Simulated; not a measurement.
# ScAl3: from a guess to a relaxed structure, part 2 of 2

The task: take a trial cell of ScAl3 to zero force and stress.

DFT PBE, scalar-relativistic, plane waves, PAW. The steps go on from the part before.

### 4 Spin check on a coarse mesh

input.yaml reads:

```yaml
crystal:
  lattice:
    - [3.0079107955, 0.0, 0.0]
    - [-1.5039553977, 2.6049271612, 0.0]
    - [0.0, 0.0, 9.4146501454]
  atoms:
    - { symbol: Sc, position: [0.3333333333, 0.6666666667, 0.0], spin: 1.0 }
    - { symbol: Al, position: [0.3333333333, 0.6666666667, 0.5] }
    - { symbol: Al, position: [0.6666666667, 0.3333333333, 0.2591829179] }
    - { symbol: Al, position: [0.6666666667, 0.3333333333, 0.7408170821] }
basis:
  ecutwfc: 420
kpoints:
  mp_grid: { grid: [6, 6, 2] }
hamiltonian:
  xc: pbe
scf:
  occupations: { method: gaussian, width: 0.1 }
  lower_state_search: "off"
output:
  forces: true
  stress: true
  eigenvalues: true
  populations: true
magnetization:
  spin_polarized: true
```

The run is started by

```console
dft run input.yaml --threads 1 --pin off --max-ram 2560MiB --backend cpu --events-out ev --progress --plain --runs-dir out
```

The log of the run, shortened:

```text
[...]
SCF converged after 20 iterations
Magnetization: -0.0000 μB (10.0000 up, 10.0000 down)
Absolute magnetization: 0.0000 μB (∫|ρ↑−ρ↓|, with the PAW one-centre terms)
Spin contamination: 0.0000 ħ² per cell (⟨S²⟩ above its minimum at these occupations)
Per-site moments (μB) at R_I (Å): [(-1.1098674191686108e-6, 1.2354365333967803), (-4.752527144118296e-7, 1.1780524216461137), (-1.4738274256570668e-7, 1.178052421646114), (-1.4738274259426805e-7, 1.1780524216461137)]
Free energy (F): -3748.672960 eV
[...]
E sigma→0 (E₀):  -3748.668016 eV
Entropy (-TS):   -0.009888 eV (-2.472 meV/atom)
Fermi energy:    8.639315 eV
[...]
--- Forces (eV/Å), atoms counted from 1 ---
  atom   1  Sc    -0.00000000     0.00000000     0.00000000
  atom   2  Al     0.00000000     0.00000000     0.00000000
  atom   3  Al     0.00000000    -0.00000000    -0.01902493
  atom   4  Al     0.00000000    -0.00000000     0.01902493
[...]
--- Stress (GPa, compression-positive) ---
        0.149962       0.000000       0.000000
       -0.000000       0.149962       0.000000
        0.000000       0.000000       0.150276
  P = ⅓ Tr σ = 0.1501 GPa (1.501 kbar)
--- Band table (eV; the first three rows and the last of 28) ---
  k-point 0 ↑: bands = ["-40.6254", "-19.3588", "-18.9127", "-18.9127", "-1.7934", "-0.0394", "1.6511", "5.5016", "6.0802", "9.7439", "10.4225", "10.4225", "12.0229", "12.0229", "13.9073"]
[...]
--- Löwdin populations: 4 sites ---
  site symbol       q [e]    m [muB]
     0     Sc     10.6016    -0.0000
     1     Al      2.9217    -0.0000
     2     Al      3.1494    -0.0000
     3     Al      3.1494    -0.0000
  spilling = 0.008903 (of n_electrons = 20.000000)
```

Wall time 5 s (1 thread of AMD EPYC 7R43 (Zen 3), shared host); peak memory 0.39 GiB.

Per atom:

```csv
atom,Löwdin electrons
Sc1,10.60
Al2,2.92
Al3,3.15
Al4,3.15
```

The Löwdin counts miss 0.18 of the 20 electrons, which the atomic orbitals do not span, so they are no charges.

The same cell is solved with trial moments on Sc. The largest site moment that stays is 0.00 μB and the cell's total 0.00 μB. The workflow keeps spin only above 0.25 μB on a site, so the next run goes without spin.

### 5 Relaxation on the finer mesh

The end of the coarse run is made exact in the group found at a tolerance of 0.06 Å and reduced to its primitive cell.

input.yaml reads:

```yaml
crystal:
  lattice:
    - [3.0079107955, 0.0, 0.0]
    - [-1.5039553977, 2.6049271612, 0.0]
    - [0.0, 0.0, 9.4146501454]
  atoms:
    - { symbol: Sc, position: [0.3333333333, 0.6666666667, 0.0] }
    - { symbol: Al, position: [0.3333333333, 0.6666666667, 0.5] }
    - { symbol: Al, position: [0.6666666667, 0.3333333333, 0.2591829179] }
    - { symbol: Al, position: [0.6666666667, 0.3333333333, 0.7408170821] }
basis:
  ecutwfc: 420
kpoints:
  mp_grid: { grid: [18, 18, 6] }
hamiltonian:
  xc: pbe
scf:
  occupations: { method: gaussian, width: 0.1 }
output:
  forces: true
  stress: true
  eigenvalues: true
  write_density: true
  write_potential: true
  elf: true
  volumetric_format: npy
relax:
  adjacent_minimum: "off"
  f_tol: 0.01
  max_steps: 80
  cell: { stress_tol: 0.05 }
```

The run is started by

```console
dft run input.yaml --threads 1 --pin off --max-ram 2560MiB --backend cpu --events-out ev --progress --plain --runs-dir out
```

The log of the run, shortened:

```text
Warning: RAYON_NUM_THREADS=1 ignored (pool sized by the plan → 1); use --threads N
[...]
[... 4 set-up lines as earlier in the session ...]
[...]
Crystal: 4 atoms, lattice volume = 73.767 Å³
Basis set: ecut = 420 eV, 1387 PW (Γ), exchange–correlation on 48×48×128 points (8 copies of the dense FFT grid, shifted against one another)
Bands: 14, of which v1, the nominal top of the filled ones, is band 10 counted from 1 (9 counted from 0)
[... 1 set-up line as earlier in the session ...]
Space group: P-6m2 (ITA 187), of the structure as read, at distance tolerance 4.2e-5 Å
k-points: 148 of 1944 (time reversal used)
[...]
       -0.000000      -0.000000      -0.000422
  P = ⅓ Tr σ = 0.0032 GPa (0.032 kbar)
--- Band table (eV; the first three rows and the last of 148) ---
  k-point 0: bands = ["-40.7436", "-19.4672", "-19.0758", "-19.0758", "-1.7874", "0.0280", "1.7455", "5.7045", "6.2220", "10.0561", "10.2757", "10.2757", "11.7860", "11.7860"]
[...]
--- Relaxed structure (4 steps of the walk, 4 accepted, 1 SCFs on fresh bases) ---
  F+E_penalty+E_count = -3748.63399959 eV   max|allowed force component| = 1.599e-4 eV/Å   (the final SCF, on the basis selected at the relaxed cell)
  cell:  # Å, volume = 74.1021 Å³
    - [3.0484936030355616, -2.925693549672484e-11, 0.0]
    - [-1.5242468014924435, 2.640072903517779, 0.0]
    - [0.0, 0.0, 9.207239095323393]
  atoms:
    - { symbol: Sc, position: [0.33333333333333326, 0.6666666666666665, -1.1516117494979308e-20] }
    - { symbol: Al, position: [0.33333333333333326, 0.6666666666666665, 0.4999999999999999] }
    - { symbol: Al, position: [0.6666666666666665, 0.3333333333333333, 0.2598821937007859] }
    - { symbol: Al, position: [0.6666666666666665, 0.3333333333333333, 0.7401178062992138] }
```

It took 55 s on 1 thread of AMD EPYC 7R43 (Zen 3), shared host; peak memory 0.55 GiB.

The steps of the relaxation:

| step | E - E(step 1) (eV/cell) | largest force component (eV/Å) | pressure (GPa) | volume (Å³) |
| --- | --- | --- | --- | --- |
| 1 | 0.0000 | 0.0123 | -0.05 | 73.77 |
| 2 | -0.0176 | 0.0559 | 0.11 | 74.05 |
| 3 | -0.0182 | 0.0144 | -0.07 | 74.18 |
| 4 | -0.0182 | 0.0001 | 0.00 | 74.10 |
| 5 | -0.0183 | 0.0002 | 0.00 | 74.10 |

Step 1 is the start. Step 5 repeats the geometry before it on a plane-wave basis chosen anew for that cell, so its energy need not be comparable with the rows above.

|  | before | after | change |
| --- | --- | --- | --- |
| a (Å) | 3.008 | 3.048 | +1.3 % |
| b (Å) | 3.008 | 3.048 | +1.3 % |
| c (Å) | 9.415 | 9.207 | -2.2 % |
| volume (Å³/atom) | 18.44 | 18.53 | +0.5 % |
| shortest distance (Å) | 2.856 | 2.826 | -1.1 % |
| space group (0.01 Å) | P-6m2 | P-6m2 | same |

The run keeps the 12 symmetry operations of the start, so it could not have lowered the symmetry.

Density in a lattice plane of the grid's cell (edges 3.05 and 9.21 Å, at 0.667 of the third edge), which holds Sc and Al.

Ten even steps from '0' (0.07 e/Å³) to '9' (7.37 e/Å³):
```
01562000
00000000
00000000
00000000
00000000
00000000
00000000
00000000
00000000
00000000
00000000
00000000
00000000
00000000
00000000
00000000
00000000
00000000
01562000
03995000
```
Columns run along the first of these edges and rows up along the second, over one cell in 8 and 20 even steps from the bottom left corner. Atoms in the plane (fractional): Sc at (0.33, 1.00), Al at (0.33, 0.50).

ELF in the same plane.

Values, 12 rows by 6 columns:
```
0.12 0.30 0.62 0.30 0.14 0.41
0.60 0.34 0.23 0.34 0.59 0.70
0.60 0.55 0.49 0.55 0.58 0.50
0.56 0.59 0.60 0.60 0.56 0.50
0.58 0.61 0.47 0.61 0.58 0.49
0.57 0.08 0.31 0.05 0.55 0.51
0.58 0.61 0.47 0.61 0.58 0.49
0.56 0.59 0.60 0.60 0.56 0.50
0.60 0.55 0.49 0.55 0.58 0.50
0.60 0.34 0.23 0.34 0.59 0.70
0.12 0.30 0.62 0.30 0.14 0.41
0.18 0.68 0.07 0.71 0.22 0.21
```
Columns run along the first of these edges and rows up along the second, over one cell in 6 and 12 even steps from the bottom left corner. Atoms in the plane (fractional): Sc at (0.33, 1.00), Al at (0.33, 0.50).

Both are smooth fields of the valence electrons: close to the nuclei they are not physical.

The highest ELF values outside the cores: 0.86 beside Al, off the lines to its neighbours, 1.0 Å from Al; 0.70 on the Al–Al line, 1.1 Å from Al.

### 6 Results

The summary covers parts 1 to 2. Changes of volume or cell count from the first structure of part 1.

| quantity | value |
| --- | --- |
| symmetry at the end (tolerance 0.05 Å) | space group P-6m2 (No. 187) |
| conventional cell | a = 3.048 Å, b = 3.048 Å, c = 9.207 Å, α = 90.00°, β = 90.00°, γ = 120.00° |
| volume | 18.53 Å³/atom |
| energy over the elements | -0.08 eV/atom |
| gap on the mesh | none (metal) |

The space group P-6m2 (No. 187) is kept, and the volume per atom grows by 13.5 % from the first guess. It lies below the elements, which doesn't yet make it stable: competing phases were not computed in this session. No finished test with a distortion of lower symmetry is shown, so the end may be a saddle point. Other magnetic orders were not searched.
